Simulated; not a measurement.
# The first electron to leave Tl⁵⁺

Aim: remove one electron from each of the outer sub-shells of Tl⁵⁺ ([Xe] 4f14 5d(3/2: 4, 5/2: 4)) in turn, let the ion relax, and find the cheapest removal. The parent's configuration is the lowest that an earlier search found at this level.

Method: Dirac Kohn-Sham, PBE, spin-unpolarised, spherical densities, finite nucleus. Code: a radial shooting solver on a logarithmic mesh, Libxc functionals.

1 further run of the same task is left out (set aside as unsound or not needed).

### 1 The atom as given

* element: thallium (Z = 81)
* charge: +5
* electrons: 76
* configuration: [Xe] 4f14 5d(3/2: 4, 5/2: 4)
* nuclear rms radius: 5.4759 fm

In the logs a row gives level, spin channel, occupation and eigenvalue; Etot, Ekin, Encl (electron-nucleus), Eh (Hartree) and Exc are energies, all in hartree; err is the last residual, it the number of iterations.

A shell typed twice in an input gives the lower j, then the higher j.

### 2 The parent, Tl⁵⁺

From an earlier run at this level the parent has E = -20277.176242 hartree and these outer levels (eV):

| level | occupation | energy (eV) |
| --- | --- | --- |
| 4d5/2 | 6 | -430.07 |
| 5s1/2 | 2 | -193.89 |
| 4f5/2 | 6 | -180.56 |
| 4f7/2 | 8 | -175.95 |
| 5p1/2 | 2 | -153.88 |
| 5p3/2 | 4 | -133.12 |
| 5d3/2 | 4 | -76.862 |
| 5d5/2 | 4 | -74.238 |

### 3 Remove 5d5/2: [Xe] 4f14 5d(3/2: 4, 5/2: 3)

Settings of this run:

```text
Z 81
configuration [Xe] 4f14 5d4 5d3
relativity Dirac
functional pbe,pbe
spin unpolarised
j_filling energy
nucleus finite rms 5.4759 fm
c 137.035999084
```

Standard output:

```text
1s1/2   1   2.0000       -3142.69932952
2s1/2   1   2.0000        -561.67121464
2p1/2   1   2.0000        -539.47614515
2p3/2   1   4.0000        -463.57295665
3s1/2   1   2.0000        -136.39927361
3p1/2   1   2.0000        -126.34459360
3p3/2   1   4.0000        -109.46892598
3d3/2   1   4.0000         -92.80697156
3d5/2   1   6.0000         -89.20235232
4s1/2   1   2.0000         -32.82429294
4p1/2   1   2.0000         -28.48285470
4p3/2   1   4.0000         -24.37840946
4d3/2   1   4.0000         -17.27573828
4d5/2   1   6.0000         -16.50947484
4f5/2   1   6.0000          -7.33872795
4f7/2   1   8.0000          -7.16909806
5s1/2   1   2.0000          -7.80259681
5p1/2   1   2.0000          -6.32420353
5p3/2   1   4.0000          -5.54840121
5d3/2   1   4.0000          -3.44330083
5d5/2   1   3.0000          -3.34087426
Etot -20274.1440096885
Ekin 23473.572585776237
Encl -50984.16515802934
Eh 7615.454438553063
Exc -379.0058759884581
err 7.924998233653756e-09
it 14
```

E − E(parent) = 82.511 eV.

### 4 Remove 5d3/2: [Xe] 4f14 5d(3/2: 3, 5/2: 4)

Input: that of step 3 with these lines changed.

```diff
@@ -1,3 +1,3 @@
 Z 81
-configuration [Xe] 4f14 5d4 5d3
+configuration [Xe] 4f14 5d3 5d4
 relativity Dirac
```

Standard output:

```text
1s1/2   1   2.0000       -3142.71525528
2s1/2   1   2.0000        -561.68573256
2p1/2   1   2.0000        -539.49112034
2p3/2   1   4.0000        -463.58764574
3s1/2   1   2.0000        -136.41217418
3p1/2   1   2.0000        -126.35755950
3p3/2   1   4.0000        -109.48181267
3d3/2   1   4.0000         -92.81991541
3d5/2   1   6.0000         -89.21525070
4s1/2   1   2.0000         -32.83665251
4p1/2   1   2.0000         -28.49521762
4p3/2   1   4.0000         -24.39075489
4d3/2   1   4.0000         -17.28803316
4d5/2   1   6.0000         -16.52174737
4f5/2   1   6.0000          -7.35075977
4f7/2   1   8.0000          -7.18110781
5s1/2   1   2.0000          -7.81196116
5p1/2   1   2.0000          -6.33300744
5p3/2   1   4.0000          -5.55637426
5d3/2   1   3.0000          -3.44962106
5d5/2   1   4.0000          -3.34695130
Etot -20274.041461498768
Ekin 23473.26742453903
Encl -50982.88653004159
Eh 7614.56398082371
Exc -378.98633681991464
err 7.946567076705872e-09
it 14
```

E − E(parent) = 85.302 eV.

### 5 Remove 5p3/2: [Kr] 4d10 4f14 5s2 5p(1/2: 2, 3/2: 3) 5d(3/2: 4, 5/2: 4)

Input: that of step 4 with these lines changed.

```diff
@@ -1,3 +1,3 @@
 Z 81
-configuration [Xe] 4f14 5d3 5d4
+configuration [Kr] 4d10 4f14 5s2 5p2 5p3 5d4 5d4
 relativity Dirac
```

Standard output:

```text
1s1/2   1   2.0000       -3142.83666230
2s1/2   1   2.0000        -561.77904190
2p1/2   1   2.0000        -539.58859938
2p3/2   1   4.0000        -463.68204395
3s1/2   1   2.0000        -136.50110819
3p1/2   1   2.0000        -126.44701060
3p3/2   1   4.0000        -109.57089878
3d3/2   1   4.0000         -92.90784126
3d5/2   1   6.0000         -89.30312023
4s1/2   1   2.0000         -32.92457617
4p1/2   1   2.0000         -28.58315726
4p3/2   1   4.0000         -24.47824259
4d3/2   1   4.0000         -17.37477330
4d5/2   1   6.0000         -16.60824313
4f5/2   1   6.0000          -7.43546350
4f7/2   1   8.0000          -7.26560435
5s1/2   1   2.0000          -7.87247845
5p1/2   1   2.0000          -6.38946154
5p3/2   1   3.0000          -5.60685229
5d3/2   1   4.0000          -3.48882152
5d5/2   1   4.0000          -3.38452060
Etot -20271.929039765477
Ekin 23471.048619759335
Encl -50972.618870523365
Eh 7608.4701233954565
Exc -378.8289123969015
err 8.241199277045293e-09
it 14
```

E − E(parent) = 142.78 eV.

### 6 Remove 5p1/2: [Kr] 4d10 4f14 5s2 5p(1/2: 1, 3/2: 4) 5d(3/2: 4, 5/2: 4)

Settings of this run:

```text
Z 81
configuration [Kr] 4d10 4f14 5s2 5p1 5p4 5d4 5d4
relativity Dirac
functional pbe,pbe
spin unpolarised
j_filling energy
nucleus finite rms 5.4759 fm
c 137.035999084
```

Standard output:

```text
1s1/2   1   2.0000       -3142.90501951
2s1/2   1   2.0000        -561.83154094
2p1/2   1   2.0000        -539.64238629
2p3/2   1   4.0000        -463.73437307
3s1/2   1   2.0000        -136.54874501
3p1/2   1   2.0000        -126.49489658
3p3/2   1   4.0000        -109.61831370
3d3/2   1   4.0000         -92.95533707
3d5/2   1   6.0000         -89.35048640
4s1/2   1   2.0000         -32.97022479
4p1/2   1   2.0000         -28.62869360
4p3/2   1   4.0000         -24.52342019
4d3/2   1   4.0000         -17.41935768
4d5/2   1   6.0000         -16.65261862
4f5/2   1   6.0000          -7.47827780
4f7/2   1   8.0000          -7.30825442
5s1/2   1   2.0000          -7.89816141
5p1/2   1   1.0000          -6.41279890
5p3/2   1   4.0000          -5.62683017
5d3/2   1   4.0000          -3.50290455
5d5/2   1   4.0000          -3.39778422
Etot -20271.144749655636
Ekin 23468.196030806455
Encl -50965.93211996414
Eh 7605.361977166936
Exc -378.7706376648847
err 8.083799591348768e-09
it 14
```

E − E(parent) = 164.13 eV.

### 7 Ion rearranged (move 5d5/2 to 6s1/2 after a removal): [Xe] 4f14 5d(3/2: 4, 5/2: 2) 6s1

Settings of this run:

```text
Z 81
configuration [Xe] 4f14 5d4 5d2 6s1
relativity Dirac
functional pbe,pbe
spin unpolarised
j_filling energy
nucleus finite rms 5.4759 fm
c 137.035999084
```

Standard output:

```text
1s1/2   1   2.0000       -3142.89321875
2s1/2   1   2.0000        -561.87703980
2p1/2   1   2.0000        -539.68119773
2p3/2   1   4.0000        -463.77883360
3s1/2   1   2.0000        -136.59935654
3p1/2   1   2.0000        -126.54501898
3p3/2   1   4.0000        -109.66880124
3d3/2   1   4.0000         -93.00872173
3d5/2   1   6.0000         -89.40384194
4s1/2   1   2.0000         -33.01899679
4p1/2   1   2.0000         -28.67758970
4p3/2   1   4.0000         -24.57254467
4d3/2   1   4.0000         -17.47004068
4d5/2   1   6.0000         -16.70357111
4f5/2   1   6.0000          -7.53167686
4f7/2   1   8.0000          -7.36186106
5s1/2   1   2.0000          -7.97555259
5p1/2   1   2.0000          -6.49079054
5p3/2   1   4.0000          -5.70534829
5d3/2   1   4.0000          -3.57785572
5d5/2   1   2.0000          -3.47198694
6s1/2   1   1.0000          -2.73883627
Etot -20273.44028422274
Ekin 23473.729471580846
Encl -50969.795251833624
Eh 7601.283559559131
Exc -378.65806352909067
err 8.74387146955738e-09
it 14
```

E − E(parent) = 101.66 eV.

### 8 Ion rearranged (move 5d5/2 to 6p1/2 after a removal): [Xe] 4f14 5d(3/2: 4, 5/2: 2) 6p(1/2: 1, 3/2: 0)

Input: that of step 7 with these lines changed.

```diff
@@ -1,3 +1,3 @@
 Z 81
-configuration [Xe] 4f14 5d4 5d2 6s1
+configuration [Xe] 4f14 5d4 5d2 6p1 6p0
 relativity Dirac
```

Standard output:

```text
1s1/2   1   2.0000       -3142.92954754
2s1/2   1   2.0000        -561.91399471
2p1/2   1   2.0000        -539.71778730
2p3/2   1   4.0000        -463.81560497
3s1/2   1   2.0000        -136.63712050
3p1/2   1   2.0000        -126.58272280
3p3/2   1   4.0000        -109.70655611
3d3/2   1   4.0000         -93.04646067
3d5/2   1   6.0000         -89.44160499
4s1/2   1   2.0000         -33.05692082
4p1/2   1   2.0000         -28.71549012
4p3/2   1   4.0000         -24.61037817
4d3/2   1   4.0000         -17.50784413
4d5/2   1   6.0000         -16.74135129
4f5/2   1   6.0000          -7.56941241
4f7/2   1   8.0000          -7.39958223
5s1/2   1   2.0000          -8.01196093
5p1/2   1   2.0000          -6.52665332
5p3/2   1   4.0000          -5.74033733
5d3/2   1   4.0000          -3.60977944
5d5/2   1   2.0000          -3.50342142
6p1/2   1   1.0000          -2.32237602
6p3/2   1   0.0000          -2.15734428
Etot -20273.00400243701
Ekin 23473.150301505095
Encl -50966.06640061427
Eh 7598.512249970047
Exc -378.60015329788257
err 8.416705128908136e-09
it 14
```

E − E(parent) = 113.53 eV.

### 9 Summary of results

| case | final configuration | Δ-SCF (eV) | −ε of the level emptied (eV) |
| --- | --- | --- | --- |
| remove 5d5/2 | [Xe] 4f14 5d(3/2: 4, 5/2: 3) | 82.511 | 74.238 |
| remove 5d3/2 | [Xe] 4f14 5d(3/2: 3, 5/2: 4) | 85.302 | 76.862 |
| ion rearranged (move 5d5/2 to 6s1/2 after a removal) | [Xe] 4f14 5d(3/2: 4, 5/2: 2) 6s1 | 101.66 | - |
| ion rearranged (move 5d5/2 to 6p1/2 after a removal) | [Xe] 4f14 5d(3/2: 4, 5/2: 2) 6p(1/2: 1, 3/2: 0) | 113.53 | - |
| remove 5p3/2 | [Kr] 4d10 4f14 5s2 5p(1/2: 2, 3/2: 3) 5d(3/2: 4, 5/2: 4) | 142.78 | 133.12 |
| remove 5p1/2 | [Kr] 4d10 4f14 5s2 5p(1/2: 1, 3/2: 4) 5d(3/2: 4, 5/2: 4) | 164.13 | 153.88 |

In words: The 5d5/2 electron leaves first, at 82.511 eV; the next cheapest, 5d3/2, costs 85.302 eV. 5d5/2 is also the highest occupied level of the parent. NIST lists 80 eV (theoretical), between the same two configurations. Spin polarisation and multiplet splitting are left out, so open shells lie too high by an amount that depends on their filling.

Run times: 7 timed runs behind this needed 0.2 to 0.22 s of wall time each (median 0.2 s), on one thread (processor not recorded).
